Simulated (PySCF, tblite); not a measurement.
# C3H3F3O2: protonation, NMR shifts, electronic excitations, part 4 of 4

tblite 0.8.0 and PySCF 2.14.0. Atoms count from 0. The steps go on from the part before.

### 25 NMR shifts (C3H4F3O2+, O=C[OH+]CC(F)(F)F): GIAO PBE0/pcSseg-1

The job: settings as JSON, then the geometry in Å.

```
{"job": {"kind": "nmr", "xc": "PBE0", "basis": "pcSseg-1", "pop": false}, "charge": 1, "multiplicity": 1}
O      1.713457    -0.048676    -1.532246
C      1.919086    -0.483166    -0.485451
O      0.705266    -0.907134     0.355549
C     -0.655640    -0.506212    -0.009475
C     -1.013097     0.701941     0.845705
F     -0.775013     0.385137     2.125581
F     -0.241042     1.731832     0.531201
F     -2.274720     1.006312     0.683497
H      2.816916    -0.724731     0.109151
H     -1.308756    -1.364994     0.190882
H     -0.631336    -0.267806    -1.080399
H      0.837349    -1.038641     1.320217
```

Method: GIAO PBE0/pcSseg-1 NMR shielding, non-relativistic, gas phase.

What it wrote:

```text
coarse grid: 11168 points
cycle   1  E = -565.4101951922  dE =  1.825e+00  |g| = 1.162e+00  |ddm| = 2.953e+00
cycle   2  E = -564.7157544198  dE =  6.944e-01  |g| = 2.303e+00  |ddm| = 1.782e+00
cycle   3  E = -565.6353974791  dE = -9.196e-01  |g| = 4.001e-01  |ddm| = 1.297e+00
cycle   4  E = -565.6610514624  dE = -2.565e-02  |g| = 1.048e-01  |ddm| = 2.337e-01
cycle   5  E = -565.6628488284  dE = -1.797e-03  |g| = 1.674e-02  |ddm| = 5.559e-02
cycle   6  E = -565.6628896317  dE = -4.080e-05  |g| = 6.447e-03  |ddm| = 1.152e-02
cycle   7  E = -565.6628961796  dE = -6.548e-06  |g| = 2.142e-03  |ddm| = 3.654e-03
final grid: 112344 points
cycle   8  E = -565.7512551341  dE = -2.690e-05  |g| = 1.554e-02  |ddm| = 2.112e-02
cycle   9  E = -565.7511695147  dE =  8.562e-05  |g| = 2.705e-02  |ddm| = 1.895e-02
cycle  10  E = -565.7512948452  dE = -1.253e-04  |g| = 3.696e-03  |ddm| = 1.296e-02
cycle  11  E = -565.7512972453  dE = -2.400e-06  |g| = 3.749e-04  |ddm| = 1.905e-03
cycle  12  E = -565.7512972673  dE = -2.207e-08  |g| = 1.407e-04  |ddm| = 3.069e-04
cycle  13  E = -565.7512972714  dE = -4.095e-09  |g| = 3.804e-05  |ddm| = 1.057e-04
cycle  14  E = -565.7512972716  dE = -2.096e-10  |g| = 1.244e-05  |ddm| = 2.455e-05
converged SCF energy = -565.7512972716

GIAO shielding tensors (ppm)
atom      isotropic    diamagn.    paramagn.     s11        s22        s33       span
  0 O     -142.193     396.694    -538.887   -414.824   -231.761    220.005    634.829
  1 C       41.936     247.685    -205.749    -90.277     34.486    181.601    271.878
  2 O      164.685     402.182    -237.496     41.561    161.573    290.922    249.361
  3 C      113.733     251.924    -138.191     77.849    112.773    150.577     72.728
  4 C       60.993     243.612    -182.619     47.707     66.641     68.632     20.925
  5 F      263.972     474.019    -210.047    180.751    260.927    350.238    169.487
  6 F      260.971     475.006    -214.035    187.783    257.738    337.393    149.610
  7 F      265.889     468.477    -202.588    193.566    282.503    321.598    128.032
  8 H       23.443      23.783      -0.340     18.977     23.216     28.135      9.158
  9 H       26.497      28.065      -1.568     22.116     25.737     31.636      9.520
 10 H       25.254      30.063      -4.809     22.113     25.611     28.039      5.925
 11 H       23.274      31.626      -8.351     16.220     22.778     30.825     14.605
```

It took 13 s on 1 thread of Arm Neoverse V1, shared host; peak memory 0.89 GiB.

The references, computed at this level on geometries of the same kind, shield at (ppm): ¹H TMS 31.27, ¹³C TMS 184.4, ¹⁹F CFCl3 177.2, ¹⁷O H2O 334.6. Their shielding less the atom's gives the shift. The references are single molecules in the gas phase, so shifts against H2O, NH3, PH3, H3PO4 or CFCl3 are not on the usual liquid scales and can be off by tens of ppm. Atoms listed in one row are averaged.

| atoms | environment | σ (ppm) | δ (ppm) |
| --- | --- | --- | --- |
| C1 | carbon bonded to 2 O, H | 41.9 | 142.5 |
| C4 | carbon bonded to C, 3 F | 61.0 | 123.4 |
| C3 | carbon bonded to C, O, 2 H | 113.7 | 70.7 |
| H11 | hydrogen on an oxygen bonded to 2 C | 23.27 | 7.99 |
| H8 | hydrogen on a carbon bonded to 2 O | 23.44 | 7.82 |
| H9, H10 | hydrogen on a carbon bonded to C, O | 25.88 | 5.39 |
| O0 | oxygen bonded to C | -142.2 | 476.8 |
| O2 | oxygen bonded to 2 C, H | 164.7 | 169.9 |
| F5, F6, F7 | fluorine bonded to C | 263.6 | -86.4 |

### 26 Electronic excitations (C3H4F3O2+, O=C[OH+]CC(F)(F)F): TDDFT B3LYP/def2-SVPD

The job, as its differences from that of step 25:

```diff
@@ -1,2 +1,2 @@
-{"job": {"kind": "nmr", "xc": "PBE0", "basis": "pcSseg-1", "pop": false}, "charge": 1, "multiplicity": 1}
+{"job": {"kind": "uv", "xc": "B3LYP", "basis": "def2-SVPD", "nstates": 6, "ntriplets": 0}, "charge": 1, "multiplicity": 1}
 O      1.713457    -0.048676    -1.532246
```

Level: TDDFT B3LYP/def2-SVPD, vertical, gas phase, core orbitals frozen in the response.

What it wrote:

```text
coarse grid: 11168 points
cycle   1  E = -565.6228202187  dE =  1.761e+00  |g| = 1.165e+00  |ddm| = 4.443e+00
cycle   2  E = -564.7279761652  dE =  8.948e-01  |g| = 2.488e+00  |ddm| = 2.874e+00
cycle   3  E = -565.8497165710  dE = -1.122e+00  |g| = 4.445e-01  |ddm| = 2.076e+00
cycle   4  E = -565.8830283523  dE = -3.331e-02  |g| = 1.159e-01  |ddm| = 3.925e-01
cycle   5  E = -565.8853206148  dE = -2.292e-03  |g| = 2.232e-02  |ddm| = 9.795e-02
cycle   6  E = -565.8854027725  dE = -8.216e-05  |g| = 8.007e-03  |ddm| = 2.506e-02
cycle   7  E = -565.8854131170  dE = -1.034e-05  |g| = 2.618e-03  |ddm| = 7.180e-03
cycle   8  E = -565.8854142927  dE = -1.176e-06  |g| = 6.279e-04  |ddm| = 2.343e-03
final grid: 112344 points
cycle   9  E = -565.9794106150  dE = -5.007e-05  |g| = 6.886e-03  |ddm| = 7.327e-02
cycle  10  E = -565.9793971429  dE =  1.347e-05  |g| = 1.118e-02  |ddm| = 1.362e-02
cycle  11  E = -565.9794183524  dE = -2.121e-05  |g| = 1.941e-03  |ddm| = 8.487e-03
cycle  12  E = -565.9794190373  dE = -6.849e-07  |g| = 3.978e-04  |ddm| = 1.610e-03
cycle  13  E = -565.9794190618  dE = -2.454e-08  |g| = 1.298e-04  |ddm| = 4.152e-04
cycle  14  E = -565.9794190651  dE = -3.321e-09  |g| = 3.454e-05  |ddm| = 1.479e-04
cycle  15  E = -565.9794190653  dE = -1.944e-10  |g| = 1.453e-05  |ddm| = 3.531e-05
converged SCF energy = -565.9794190653

Static polarisability (au): isotropic 44.160, principal 36.877 44.009 51.594

Singlet excitations
state   eV       nm        f      main configurations
  1   6.2744    197.6   0.00234   H-1->L 0.62, H->L 0.37
  2   7.3517    168.6   0.02097   H->L 0.61, H-1->L 0.36
  3   8.1400    152.3   0.00031   H-2->L 0.98
  4   8.4037    147.5   0.00050   H-3->L 0.93
  5   8.6796    142.8   0.00831   H->L+1 0.47, H-4->L 0.35, H-5->L 0.10
  6   8.7882    141.1   0.00338   H->L+1 0.43, H-4->L 0.37, H-1->L+1 0.16
```

Run time: 25 s. Hardware: 1 thread of Arm Neoverse V1, shared host; peak memory 0.92 GiB.

The orbitals next to the gap, with their largest atomic shares:

| orbital | eV | atoms |
| --- | --- | --- |
| HOMO−3 | -16.89 | F5 30 %, F6 26 %, F7 15 % |
| HOMO−2 | -16.53 | F6 37 %, F7 32 %, F5 31 % |
| HOMO−1 | -15.99 | O0 44 %, O2 12 %, F7 11 % |
| HOMO | -15.75 | O0 19 %, C3 16 %, O2 15 % |
| LUMO | -7.63 | C1 47 %, O0 36 %, O2 9 % |
| LUMO+1 | -5.92 | O2 27 %, H11 23 %, C3 12 % |
| LUMO+2 | -4.83 | H8 26 %, O2 26 %, C1 23 % |

With each of the 6 states as a Gaussian band of 0.4 eV half-width at 1/e, the curve within the window shown has maxima at 197 nm (ε 95), 168 nm (ε 850), 142 nm (ε 480) L/(mol cm). Beyond the last state computed it falls off for lack of states. The curve at chosen wavelengths:

(nm, ε (L/mol/cm)): (136, 198), (139, 386), (143, 471), (146, 352), (149, 198), (152, 106), (156, 133), (159, 284), (162, 520), (166, 800), (169, 843), (172, 723), (175, 515), (179, 259), (182, 141), (185, 86), (188, 73), (192, 84), (195, 93), (198, 95), (202, 82), (205, 66), (208, 49), (211, 33), (215, 18), (218, 10)

Ground-state properties from the same run:

| property | computed |
| --- | --- |
| polarisability (Å³) | 6.54 |
| HOMO–LUMO gap (eV) | 8.13 |
| −ε(HOMO) (eV) | 15.75 |

### 27 Spectra of the species

The job: settings as JSON, then the geometry in Å.

```
{"job": {"kind": "pa", "geom": {"xc": "PBE0", "basis": "def2-SVP", "d3": "d3bj", "grid": 1}, "hess": 1, "level": {"xc": "wB97X", "basis": "def2-TZVP", "d3": "d3bj", "solvents": ["water"]}, "spectra": true}, "charge": 0, "multiplicity": 1}
O      1.694505     0.035143    -1.416027
C      1.860367    -0.206417    -0.259573
O      0.903081    -0.545809     0.618840
C     -0.425862    -0.562681     0.148763
C     -1.190350     0.594471     0.753887
F     -1.233318     0.519326     2.082204
F     -0.637527     1.762053     0.428761
F     -2.443689     0.582386     0.298337
H      2.835183    -0.200595     0.267207
H     -0.899408    -1.501309     0.466987
H     -0.455237    -0.472603    -0.946211
```

What it wrote:

```text
nmr O=COCC(F)(F)F +0: GIAO PBE0/pcSseg-1 NMR shielding, non-relativistic, gas phase
uv O=COCC(F)(F)F +0: TDDFT B3LYP/def2-SVPD, vertical, gas phase, core orbitals frozen in the response
nmr [OH+]=COCC(F)(F)F +1: GIAO PBE0/pcSseg-1 NMR shielding, non-relativistic, gas phase
uv [OH+]=COCC(F)(F)F +1: TDDFT B3LYP/def2-SVPD, vertical, gas phase, core orbitals frozen in the response
nmr O=C[OH+]CC(F)(F)F +1: GIAO PBE0/pcSseg-1 NMR shielding, non-relativistic, gas phase
uv O=C[OH+]CC(F)(F)F +1: TDDFT B3LYP/def2-SVPD, vertical, gas phase, core orbitals frozen in the response
```

Wall time 1.8 min (1 thread of Arm Neoverse V1, shared host); peak memory 0.92 GiB.

This step only lists the spectra that were run on the species above.

### 28 Results

The summary covers parts 1 to 4.

| quantity | value |
| --- | --- |
| strongest single infrared mode (GFN2-xTB) | 1804 cm⁻¹, 453 km/mol |
| zero-point energy (GFN2-xTB) | 39.8 kcal/mol |
| point group | C1 |
| rotational constants (main isotopes) | 4.13, 1.31, 1.24 GHz |
| surface potential, least and greatest | -1.25 V and 1.54 V |
| proton affinity (−ΔH), O0 (wB97X-D3(BJ)/def2-TZVP) | 757.5 kJ/mol |
| proton affinity (−ΔH), O2 (wB97X-D3(BJ)/def2-TZVP) | 670.6 kJ/mol |
| ¹³C shifts against TMS (PBE0/pcSseg-1) | 163.0, 127.5, 58.6 ppm |
| ¹H shifts against TMS (PBE0/pcSseg-1, means over atoms taken as alike) | 7.89, 4.50 ppm |
| ¹⁷O shifts against H2O (PBE0/pcSseg-1) | 441.7, 193.3 ppm |
| ¹⁹F shifts against CFCl3 (PBE0/pcSseg-1, means over atoms taken as alike) | -88.5 ppm |
| lowest singlet (B3LYP/def2-SVPD) | 5.92 eV (210 nm), f = 0.001 |
| brightest single state of those computed | state 2, 7.91 eV, f = 0.085 |

No mode is imaginary among the 27: a minimum at this level. The strongest single mode, at 1804 cm⁻¹, moves mainly C1 and O0. GFN2-xTB is a fitted tight-binding method: band positions and strengths are rough. Its intensities can rank the bands wrongly. Over 13 steps the energy fell by 0.023 eV; of the close pairs, C3–C4 changed most, 1.530 to 1.513 Å (PBE0/def2-SVP). At wB97X-D3(BJ)/def2-TZVP the proton affinity (−ΔH) runs from 670.6 kJ/mol (O2) to 757.5 kJ/mol (O0). At PBE0/pcSseg-1: The largest span, 711 ppm, is at O0, where the paramagnetic term is -508 ppm. The first singlet state (HOMO→LUMO 0.99) lies at 5.92 eV and is weak; of the 6 states computed, the strongest absorption comes from state 2 at 7.91 eV.
